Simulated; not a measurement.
# TiB2SbC3: from a guess to a relaxed structure, part 4 of 4

Where does this trial cell of TiB2SbC3 go when cell and atoms are let free?

DFT PBE, scalar-relativistic, plane waves, PAW. Earlier steps stand in the parts before.

## (7) Variant: mixing.algorithm broyden, mixing.beta 0.2, mixing.ndim 4

The input, input.yaml:

```yaml
crystal:
  lattice:
    - [3.9668231268, 0.0, 0.0]
    - [0.0, 3.9668231268, 0.0]
    - [0.0, 0.0, 5.9576937547]
  atoms:
    - { symbol: Ti, position: [0.5, 0.5, 0.5] }
    - { symbol: B, position: [0.5, 0.5, 0.1304345147] }
    - { symbol: B, position: [0.5, 0.5, 0.8695654853] }
    - { symbol: Sb, position: [0.0, 0.0, 0.0] }
    - { symbol: C, position: [0.0, 0.5, 0.5] }
    - { symbol: C, position: [0.5, 0.0, 0.5] }
    - { symbol: C, position: [0.0, 0.0, 0.5] }
basis:
  ecutwfc: 420
kpoints:
  mp_grid: { grid: [10, 10, 6] }
hamiltonian:
  xc: pbe
scf:
  occupations: { method: gaussian, width: 0.1 }
  mixing: { algorithm: broyden, beta: 0.2, ndim: 4 }
output:
  forces: true
  eigenvalues: true
  stress: true
relax:
  adjacent_minimum: "off"
  f_tol: 0.01
  max_steps: 80
  cell: { stress_tol: 0.05 }
```

Command:

```console
> dft run input.yaml --threads 1 --pin off --max-ram 2048MiB --backend cpu --events-out ev --progress --plain --runs-dir out
```

Output (excerpt; [...] marks lines left out):

```text
Warning: RAYON_NUM_THREADS=1 ignored (pool sized by the plan → 1); use --threads N
[...]
Pseudopotentials: kind: paw
Pseudopotential: Ti, paw, valence charge 12, recommended cutoff 420 eV (normal), Ti.paw
Pseudopotential: B, paw, valence charge 3, recommended cutoff 420 eV (normal), B.paw
Pseudopotential: Sb, paw, valence charge 15, recommended cutoff 420 eV (normal), Sb.paw
Pseudopotential: C, paw, valence charge 4, recommended cutoff 420 eV (normal), C.paw
[...]
  atoms:
    - { symbol: Ti, position: [0.5, 0.5, 0.49999999999999994] }
    - { symbol: B, position: [0.5, 0.5, 0.1313981548800256] }
    - { symbol: B, position: [0.5, 0.5, 0.8686018451199742] }
    - { symbol: Sb, position: [1.1812617271107027e-35, 3.8065888224553594e-36, 2.047314773579885e-20] }
    - { symbol: C, position: [2.7093158878685873e-36, 0.5, 0.49999999999999994] }
    - { symbol: C, position: [0.5, -1.6933224299178648e-36, 0.49999999999999994] }
    - { symbol: C, position: [-1.777311222441791e-35, 4.2807191028323614e-36, 0.49999999999999994] }
```

Run time: 57 s. Hardware: 1 thread of Intel Xeon Platinum 8375C at 2.90GHz (Ice Lake), shared host; peak memory 0.54 GiB.

```csv
run,ending,energy change,pressure (GPa),gap (eV),force (eV/Å),cycles,time
step 6,converged,0,0.0,0.00,0.00,-,52 s
variant,converged,0.0 meV/atom,0.0,0.00,0.00,-,57 s
```

With the changed mixing the energy agrees within 0.5 meV/atom.

## (8) What came out

The summary covers parts 1 to 4. Changes of volume or cell count from the first structure of part 1.

| quantity | value |
| --- | --- |
| symmetry at the end (tolerance 0.05 Å) | space group P4/mmm (No. 123) |
| conventional cell | a = 3.971 Å, b = 3.971 Å, c = 5.910 Å, α = 90.00°, β = 90.00°, γ = 90.00° |
| volume | 13.31 Å³/atom |
| energy over the elements | +1.99 eV/atom |
| gap on the mesh | none (metal) |

In words: The space group P4/mmm (No. 123) is kept, and the volume per atom shrinks by 2.3 % from the first guess. The formation energy is positive, so the separate elements lie lower. No finished test with a distortion of lower symmetry is shown, so the end may be a saddle point. Spin-orbit coupling is left out for Sb. Other magnetic orders were not searched.
